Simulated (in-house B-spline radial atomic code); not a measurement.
# Fl⁴⁸⁺: excited configurations

How much energy does it take to promote electrons of Fl⁴⁸⁺ to other shells? Each configuration is solved by itself and compared with the reference.

Program: in-house B-spline radial atomic code version 1. Level of theory: Dirac-Hartree-Fock, average of configuration, Fermi nucleus, basis-set limit. These are calculated values, not measurements, unless marked.

**1. What is computed**

* element: flerovium (Z = 114)
* charge: +48
* electrons: 66
* configuration: [Kr] 4d10 4f14 5s2 5p4
* Hamiltonian: Dirac-Coulomb
* nucleus: Fermi, rms radius 6.104 fm

Outer shells as boxes (Hund's rule):

[Kr] 4d10 4f14 5s2 5p4
```
[Kr] core
4d [↑↓][↑↓][↑↓][↑↓][↑↓]
4f [↑↓][↑↓][↑↓][↑↓][↑↓][↑↓][↑↓]
5s [↑↓]
5p [↑↓][↑ ][↑ ]
```

The boxes draw the filling by Hund's rule, which heavy ions in jj coupling don't follow; these runs average over all states of the configuration.

The configuration is taken from the isoelectronic series, and need not be the lowest at this charge.

Settings of the run:

```ini
Z = 114
electrons = 66.0
configuration = [Kr] 4d10 4f14 5s2 5p4
hamiltonian = dirac
method = hf
spin_polarised = False
nucleus = fermi
rms_radius = 6.103572572549927
mass_number = 290
atomic_mass = 290.191875
speed_of_light = 137.035999084
```

The reference is known from an earlier run: -48418.647645 hartree in all. Up to eight levels, counted from the top:

```
orbital  occupation  energy (eV)  <r> (bohr)
  4p3/2           4     -3965.37      0.2564
  4d3/2           4     -3567.34      0.2467
  4d5/2           6     -3425.97      0.2574
  4f5/2           6     -2915.13      0.2349
  4f7/2           8     -2872.87      0.2398
  5s1/2           2     -2508.87      0.4114
  5p1/2     1.33333     -2386.05      0.4129
  5p3/2     2.66667     -2079.68      0.4729
```

**2. Configuration [Kr] 4d10 4f14 5s2 5p3 7s1**

Settings: those of step 1 with these lines changed.

```diff
@@ -2,3 +2,3 @@
 electrons = 66.0
-configuration = [Kr] 4d10 4f14 5s2 5p4
+configuration = [Kr] 4d10 4f14 5s2 5p3 7s1
 hamiltonian = dirac
```

From the run's result record (rounded, not every field):

```text
{
  "status": "converged",
  "scf [iteration, energy, orbital gradient]": [
    [1, -48082.0186755, 11.4],
    [2, -48350.9917587, 3.25],
    [3, -48372.6568038, 1.14],
    [4, -48375.5211586, 0.42],
    [5, -48375.8969132, 0.12],
    [6, -48375.9347407, 0.00232],
    [7, -48375.93475, 2.33e-05],
    [8, -48375.93475, 2.34e-06],
    [9, -48375.93475, 3.57e-08]
  ],
  "energy [hartree]": {"total": -48375.93475, "kinetic": 70983.9817176, "nuclear": -130841.523828, "coulomb": 12099.382914, "exact_exchange": -617.775553233},
  "breit [hartree]": {"gaunt": 94.06061, "retardation": -9.375675, "frequency_dependence": -2.745771},
  "qed [hartree]": {"uehling": -35.49055, "wichmann_kroll": 2.262136},
  "recoil [hartree]": 0.04357405,
  "orbitals [hartree, bohr; first row names the columns]": [
    ["name", "occ", "eps", "<r>"],
    ["1s1/2", 2.0, -7495.916, 0.0094845],
    ["2s1/2", 2.0, -1601.6977, 0.038845],
    ["2p1/2", 2.0, -1562.772, 0.029967],
    ["2p3/2", 4.0, -1120.7791, 0.043688],
    ["3s1/2", 2.0, -485.36721, 0.10311],
    ["3p1/2", 2.0, -466.34663, 0.095146],
    ["3p3/2", 4.0, -357.90496, 0.11933],
    ["3d3/2", 4.0, -328.37704, 0.10169],
    ["3d5/2", 6.0, -310.33493, 0.10819],
    ["4s1/2", 2.0, -188.32836, 0.21973],
    ["4p1/2", 2.0, -178.88551, 0.21511],
    ["4p3/2", 4.0, -146.74596, 0.25623],
    ["4d3/2", 4.0, -132.14376, 0.24646],
    ["4d5/2", 6.0, -126.93941, 0.25715],
    ["4f5/2", 6.0, -108.19298, 0.23454],
    ["4f7/2", 8.0, -106.63655, 0.23946],
    ["5s1/2", 2.0, -92.888757, 0.4101],
    ["5p1/2", 1.0, -88.478561, 0.41164],
    ["5p3/2", 2.0, -77.150141, 0.47123],
    ["7s1/2", 1.0, -37.444537, 0.98784]
  ],
  "sum_r [bohr^k]": {"-1": 1148.809, "1": 13.16953, "2": 4.556864},
  "energy_minus_base [hartree]": 42.7128953
}
```

It took 0.81 s on 1 thread, shared host.

energy_minus_base is the energy less that of the reference run.

**3. Configuration [Kr] 4d9 4f14 5s2 5p4 9f1**

Settings: those of step 2 with these lines changed.

```diff
@@ -2,3 +2,3 @@
 electrons = 66.0
-configuration = [Kr] 4d10 4f14 5s2 5p3 7s1
+configuration = [Kr] 4d9 4f14 5s2 5p4 9f1
 hamiltonian = dirac
```

From the record:

```text
{
  "status": "converged",
  "scf [iteration, energy, orbital gradient]": [
    [1, -48010.4970564, 11.9],
    [2, -48282.5624328, 3.31],
    [3, -48304.0734131, 1.17],
    [4, -48306.9541172, 0.426],
    [5, -48307.3366018, 0.123],
    [6, -48307.3745712, 0.00317],
    [7, -48307.3745886, 6.66e-05],
    [8, -48307.3745886, 4.32e-06],
    [9, -48307.3745886, 6.58e-08]
  ],
  "energy [hartree]": {"total": -48307.3745886, "kinetic": 70921.538968, "nuclear": -130603.55554, "coulomb": 11986.9221357, "exact_exchange": -612.280152423},
  "breit [hartree]": {"gaunt": 93.9898, "retardation": -9.365763, "frequency_dependence": -2.753816},
  "qed [hartree]": {"uehling": -35.48654, "wichmann_kroll": 2.262111},
  "recoil [hartree]": 0.04353047,
  "orbitals [hartree, bohr; first row names the columns]": [
    ["name", "occ", "eps", "<r>"],
    ["1s1/2", 2.0, -7498.0266, 0.0094846],
    ["2s1/2", 2.0, -1603.8866, 0.038844],
    ["2p1/2", 2.0, -1564.9732, 0.029966],
    ["2p3/2", 4.0, -1122.9643, 0.043684],
    ["3s1/2", 2.0, -487.32374, 0.10309],
    ["3p1/2", 2.0, -468.34267, 0.095114],
    ["3p3/2", 4.0, -359.81953, 0.11926],
    ["3d3/2", 4.0, -330.32917, 0.10173],
    ["3d5/2", 6.0, -312.26479, 0.10824],
    ["4s1/2", 2.0, -189.83103, 0.21936],
    ["4p1/2", 2.0, -180.37958, 0.21468],
    ["4p3/2", 4.0, -148.08654, 0.25564],
    ["4d3/2", 3.6, -133.6176, 0.24564],
    ["4d5/2", 5.4, -128.37904, 0.25619],
    ["4f5/2", 6.0, -109.66472, 0.23351],
    ["4f7/2", 8.0, -108.09448, 0.23836],
    ["5s1/2", 2.0, -93.987344, 0.40886],
    ["5p1/2", 1.3333, -89.466393, 0.41007],
    ["5p3/2", 2.6667, -78.001248, 0.46922],
    ["9f5/2", 0.42857, -16.579559, 2.0974],
    ["9f7/2", 0.57143, -16.506381, 2.1073]
  ],
  "sum_r [bohr^k]": {"-1": 1146.722, "1": 14.44629, "2": 8.570148},
  "energy_minus_base [hartree]": 111.273057
}
```

Run time: 2.8 s. Hardware: 1 thread, shared host.

Radial density 4πr²n(r) and radial functions P(r) = rR(r):

| r (bohr) | 4πr²n | 4d5/2 | 5p3/2 | 9f7/2 |
| --- | --- | --- | --- | --- |
| 0.00135 | 108.8 | 0.0002 | 0.0151 | 0.0000 |
| 0.00212 | 153.0 | 0.0008 | 0.0329 | 0.0000 |
| 0.00333 | 194.0 | 0.0028 | 0.0695 | 0.0000 |
| 0.00525 | 212.3 | 0.0096 | 0.1416 | 0.0000 |
| 0.00825 | 195.7 | 0.0317 | 0.2676 | 0.0002 |
| 0.0130 | 174.5 | 0.0987 | 0.4506 | 0.0009 |
| 0.0204 | 203.7 | 0.2756 | 0.6098 | 0.0045 |
| 0.0321 | 229.0 | 0.6598 | 0.5101 | 0.0193 |
| 0.0505 | 188.6 | 1.2123 | -0.1117 | 0.0710 |
| 0.0795 | 228.1 | 1.3463 | -0.8146 | 0.2008 |
| 0.125 | 178.9 | 0.0675 | -0.1831 | 0.3616 |
| 0.197 | 170.4 | -1.9198 | 1.1403 | 0.2063 |
| 0.309 | 96.19 | -1.9003 | -0.2423 | -0.3778 |
| 0.487 | 24.07 | -0.5072 | -1.8156 | 0.0393 |
| 0.766 | 1.237 | -0.0252 | -0.5760 | 0.1851 |
| 1.20 | 0.02679 | -0.0001 | -0.0194 | -0.1717 |
| 1.89 | 0.008642 | 0.0000 | 0.0000 | -0.0771 |
| 2.98 | 0.2651 | 0.0000 | 0.0000 | -0.5200 |
| 4.69 | 5.580e-06 | 0.0000 | 0.0000 | -0.0024 |
| 7.38 | 3.700e-07 | 0.0000 | 0.0000 | 0.0006 |

On the record's full grid the radial density has clear maxima near r = 0.0053, 0.032, 0.080, 0.20, 1.5, 2.4 bohr.

**4. [Kr] 4d10 4f14 5s2 5p3 6f1**

Settings: those of step 3 with these lines changed.

```diff
@@ -2,3 +2,3 @@
 electrons = 66.0
-configuration = [Kr] 4d9 4f14 5s2 5p4 9f1
+configuration = [Kr] 4d10 4f14 5s2 5p3 6f1
 hamiltonian = dirac
```

From the record:

```text
{
  "status": "converged",
  "scf [iteration, energy, orbital gradient]": [
    [1, -48085.1289576, 11.4],
    [2, -48351.1919624, 3.27],
    [3, -48374.5034826, 1.13],
    [4, -48377.5429632, 0.408],
    [5, -48377.9247627, 0.124],
    [6, -48377.9672026, 0.00259],
    [7, -48377.967215, 6.51e-05],
    [8, -48377.967215, 3.72e-06],
    [9, -48377.967215, 5.05e-08]
  ],
  "energy [hartree]": {"total": -48377.967215, "kinetic": 70973.7276065, "nuclear": -130849.688617, "coulomb": 12115.810084, "exact_exchange": -617.816288817},
  "breit [hartree]": {"gaunt": 94.03509, "retardation": -9.373217, "frequency_dependence": -2.746255},
  "qed [hartree]": {"uehling": -35.4739, "wichmann_kroll": 2.261186},
  "recoil [hartree]": 0.04355253,
  "orbitals [hartree, bohr; first row names the columns]": [
    ["name", "occ", "eps", "<r>"],
    ["1s1/2", 2.0, -7495.7285, 0.0094844],
    ["2s1/2", 2.0, -1601.4417, 0.038845],
    ["2p1/2", 2.0, -1562.5384, 0.029967],
    ["2p3/2", 4.0, -1120.5235, 0.043687],
    ["3s1/2", 2.0, -485.07554, 0.10312],
    ["3p1/2", 2.0, -466.06544, 0.095146],
    ["3p3/2", 4.0, -357.6247, 0.11933],
    ["3d3/2", 4.0, -328.09782, 0.10169],
    ["3d5/2", 6.0, -310.0551, 0.1082],
    ["4s1/2", 2.0, -188.06318, 0.21978],
    ["4p1/2", 2.0, -178.62863, 0.21514],
    ["4p3/2", 4.0, -146.50093, 0.25629],
    ["4d3/2", 4.0, -131.89873, 0.24653],
    ["4d5/2", 6.0, -126.6971, 0.25722],
    ["4f5/2", 6.0, -107.94466, 0.23462],
    ["4f7/2", 8.0, -106.38963, 0.23954],
    ["5s1/2", 2.0, -92.67155, 0.41035],
    ["5p1/2", 1.0, -88.274262, 0.41181],
    ["5p3/2", 2.0, -76.956642, 0.47147],
    ["6f5/2", 0.42857, -39.634917, 0.80957],
    ["6f7/2", 0.57143, -39.362313, 0.81604]
  ],
  "sum_r [bohr^k]": {"-1": 1148.88, "1": 12.99824, "2": 4.222421},
  "energy_minus_base [hartree]": 40.6804303
}
```

It took 0.88 s on 1 thread, shared host.

**5. [Kr] 4d10 4f14 5s2 5p3 7g1**

Settings: those of step 4 with these lines changed.

```diff
@@ -2,3 +2,3 @@
 electrons = 66.0
-configuration = [Kr] 4d10 4f14 5s2 5p3 6f1
+configuration = [Kr] 4d10 4f14 5s2 5p3 7g1
 hamiltonian = dirac
```

From the record:

```text
{
  "status": "converged",
  "scf [iteration, energy, orbital gradient]": [
    [1, -48069.6379536, 11.4],
    [2, -48339.5187743, 3.25],
    [3, -48361.1401197, 1.15],
    [4, -48364.0076473, 0.421],
    [5, -48364.3854126, 0.121],
    [6, -48364.4231848, 0.0024],
    [7, -48364.4231945, 6.68e-05],
    [8, -48364.4231945, 4.09e-06],
    [9, -48364.4231945, 5.76e-08]
  ],
  "energy [hartree]": {"total": -48364.4231945, "kinetic": 70960.4765813, "nuclear": -130795.241532, "coulomb": 12088.0132846, "exact_exchange": -617.671528378},
  "breit [hartree]": {"gaunt": 94.02449, "retardation": -9.371098, "frequency_dependence": -2.746499},
  "qed [hartree]": {"uehling": -35.47444, "wichmann_kroll": 2.26122},
  "recoil [hartree]": 0.04355065,
  "orbitals [hartree, bohr; first row names the columns]": [
    ["name", "occ", "eps", "<r>"],
    ["1s1/2", 2.0, -7496.2107, 0.0094844],
    ["2s1/2", 2.0, -1601.9313, 0.038845],
    ["2p1/2", 2.0, -1563.0262, 0.029967],
    ["2p3/2", 4.0, -1121.0136, 0.043687],
    ["3s1/2", 2.0, -485.54724, 0.10311],
    ["3p1/2", 2.0, -466.5402, 0.095141],
    ["3p3/2", 4.0, -358.08403, 0.11932],
    ["3d3/2", 4.0, -328.56702, 0.10168],
    ["3d5/2", 6.0, -310.52097, 0.10819],
    ["4s1/2", 2.0, -188.46651, 0.21974],
    ["4p1/2", 2.0, -179.03434, 0.2151],
    ["4p3/2", 4.0, -146.89048, 0.25622],
    ["4d3/2", 4.0, -132.29294, 0.24645],
    ["4d5/2", 6.0, -127.08754, 0.25713],
    ["4f5/2", 6.0, -108.3447, 0.23452],
    ["4f7/2", 8.0, -106.78751, 0.23944],
    ["5s1/2", 2.0, -93.016005, 0.41019],
    ["5p1/2", 1.0, -88.617773, 0.41163],
    ["5p3/2", 2.0, -77.287214, 0.47118],
    ["7g7/2", 0.44444, -25.959121, 1.2031],
    ["7g9/2", 0.55556, -25.911482, 1.2062]
  ],
  "sum_r [bohr^k]": {"-1": 1148.403, "1": 13.38591, "2": 5.122503},
  "energy_minus_base [hartree]": 54.2244508
}
```

Wall time 1.2 s (1 thread, shared host).

**6. Run with [Kr] 4d10 4f14 5s2 5p3 5d1**

Settings: those of step 5 with these lines changed.

```diff
@@ -2,3 +2,3 @@
 electrons = 66.0
-configuration = [Kr] 4d10 4f14 5s2 5p3 7g1
+configuration = [Kr] 4d10 4f14 5s2 5p3 5d1
 hamiltonian = dirac
```

From the record:

```text
{
  "status": "converged",
  "scf [iteration, energy, orbital gradient]": [
    [1, -48115.3189004, 11.4],
    [2, -48380.7929632, 3.25],
    [3, -48403.8086141, 1.13],
    [4, -48406.7935636, 0.41],
    [5, -48407.1726971, 0.121],
    [6, -48407.2133149, 0.00249],
    [7, -48407.2133266, 6.16e-05],
    [8, -48407.2133266, 4.29e-06],
    [9, -48407.2133266, 5.88e-08]
  ],
  "energy [hartree]": {"total": -48407.2133266, "kinetic": 71003.9559462, "nuclear": -130957.327105, "coulomb": 12164.9455101, "exact_exchange": -618.787677701},
  "breit [hartree]": {"gaunt": 94.08792, "retardation": -9.381839, "frequency_dependence": -2.746515},
  "qed [hartree]": {"uehling": -35.47203, "wichmann_kroll": 2.261071},
  "recoil [hartree]": 0.0435618,
  "orbitals [hartree, bohr; first row names the columns]": [
    ["name", "occ", "eps", "<r>"],
    ["1s1/2", 2.0, -7494.7694, 0.0094844],
    ["2s1/2", 2.0, -1600.5144, 0.038846],
    ["2p1/2", 2.0, -1561.5986, 0.029968],
    ["2p3/2", 4.0, -1119.6095, 0.043689],
    ["3s1/2", 2.0, -484.27061, 0.10313],
    ["3p1/2", 2.0, -465.249, 0.095157],
    ["3p3/2", 4.0, -356.83688, 0.11935],
    ["3d3/2", 4.0, -327.29015, 0.10171],
    ["3d5/2", 6.0, -309.25651, 0.10821],
    ["4s1/2", 2.0, -187.35752, 0.21983],
    ["4p1/2", 2.0, -177.92294, 0.21519],
    ["4p3/2", 4.0, -145.81588, 0.25641],
    ["4d3/2", 4.0, -131.21727, 0.24666],
    ["4d5/2", 6.0, -126.0224, 0.25737],
    ["4f5/2", 6.0, -107.2456, 0.23484],
    ["4f7/2", 8.0, -105.69348, 0.23977],
    ["5s1/2", 2.0, -92.15845, 0.41119],
    ["5p1/2", 1.0, -87.783444, 0.41277],
    ["5p3/2", 2.0, -76.538395, 0.47267],
    ["5d3/2", 0.4, -69.837174, 0.47881],
    ["5d5/2", 0.6, -68.008487, 0.49317]
  ],
  "sum_r [bohr^k]": {"-1": 1149.824, "1": 12.68305, "2": 3.749618},
  "energy_minus_base [hartree]": 11.4343187
}
```

Wall time 0.95 s (1 thread, shared host).

**7. The excitation energies**

| net move | configuration | energy above the reference (eV) | largest <r> (bohr) |
| --- | --- | --- | --- |
| 5p → 5d | [Kr] 4d10 4f14 5s2 5p3 5d1 | 311.14 | 0.493 |
| 5p → 6f | [Kr] 4d10 4f14 5s2 5p3 6f1 | 1106.97 | 0.816 |
| 5p → 7s | [Kr] 4d10 4f14 5s2 5p3 7s1 | 1162.28 | 0.988 |
| 5p → 7g | [Kr] 4d10 4f14 5s2 5p3 7g1 | 1475.52 | 1.21 |
| 4d → 9f | [Kr] 4d9 4f14 5s2 5p4 9f1 | 3027.89 | 2.11 |

Quantum defects of the promoted electron, δ = n − ζ/√(−2ε) with ζ = 49 and ε its orbital energy in hartree:

| promotion | δ |
| --- | --- |
| 5p → 6f | 0.486 |
| 5p → 7s | 1.338 |
| 5p → 7g | 0.196 |
| 4d → 9f | 0.480 |

What this shows: The lowest of them is 5p → 5d at 311.14 eV and the highest 4d → 9f at 3027.89 eV. Koopmans' estimate of the ionisation threshold is 2079.68 eV; 1 configuration exceeds it by over 2 % and could autoionise. These are averages over configurations, without correlation, not spectroscopic levels.
